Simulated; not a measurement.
# EuMg2Bi2: the cost of one run

Method: DFT PBE+U (U_eff = 6 eV on Eu 4f), scalar-relativistic, plane waves, PAW.

**1. The starting structure**

Symmetry: P-3m1, No. 164, trigonal system. The conventional cell has a = 4.842 Å, b = 4.842 Å, c = 7.925 Å, α = 90.00°, β = 90.00°, γ = 120.00°. Eu (site symmetry -3m) is surrounded by 6 Bi at 3.42 Å. Around Mg (site symmetry 3m) lie 4 Bi at 2.96 to 3.00 Å. Bi (site symmetry 3m) is surrounded by 4 Mg at 2.96 to 3.00 Å.

Structure file:

```xyz
5
Lattice="4.8417 0.0000 0.0000 -2.4208 4.1930 0.0000 0.0000 0.0000 7.9253" Properties=species:S:1:pos:R:3 pbc="T T T"
Eu    0.0000    0.0000    0.0000
Mg    2.4208    1.3977    4.9698
Mg    0.0000    2.7954    2.9554
Bi    2.4208    1.3977    1.9732
Bi    0.0000    2.7954    5.9520
```

An earlier run at PBE+U (U_eff = 6 eV on Eu 4f) left this cell at 32.179 Å³/atom and -0.01 GPa (10×10×6 mesh).

**2. Coarse mesh, to find the state of the open shells**

File input.yaml:

```yaml
crystal:
  lattice:
    - [4.8416926801, 0.0, 0.0]
    - [-2.42084634, 4.1930288583, 0.0]
    - [0.0, 0.0, 15.8505332578]
  atoms:
    - { symbol: Eu, position: [0.0, 0.0, 0.0], spin: 7.0 }
    - { symbol: Mg, position: [0.6666666667, 0.3333333333, 0.313542586] }
    - { symbol: Mg, position: [0.3333333333, 0.6666666667, 0.186457414] }
    - { symbol: Bi, position: [0.6666666667, 0.3333333333, 0.1244906394] }
    - { symbol: Bi, position: [0.3333333333, 0.6666666667, 0.3755093606] }
    - { symbol: Eu, position: [0.0, 0.0, 0.5], spin: 7.0 }
    - { symbol: Mg, position: [0.6666666667, 0.3333333333, 0.813542586] }
    - { symbol: Mg, position: [0.3333333333, 0.6666666667, 0.686457414] }
    - { symbol: Bi, position: [0.6666666667, 0.3333333333, 0.6244906394] }
    - { symbol: Bi, position: [0.3333333333, 0.6666666667, 0.8755093606] }
basis:
  ecutwfc: 420
  ecutrho_ratio: 4
kpoints:
  mp_grid: { grid: [3, 3, 1] }
hamiltonian:
  xc: pbe
  hubbard: { sites: [{ species: Eu, l: f, u_eff: 6.0 }] }
scf:
  occupations: { method: gaussian, width: 0.05 }
output:
  forces: true
  stress: true
  eigenvalues: true
  populations: true
  hubbard: { sites: [{ species: Eu, l: f }] }
magnetization:
  spin_polarized: true
```

Run with:

```
dft run input.yaml --threads 4 --pin off --max-ram 10240MiB --backend cpu --events-out ev --progress --plain --runs-dir out
```

What time and memory should one allow on 4 threads of Arm Neoverse V1, shared host?

About 12 s, with a peak of 0.92 GiB.
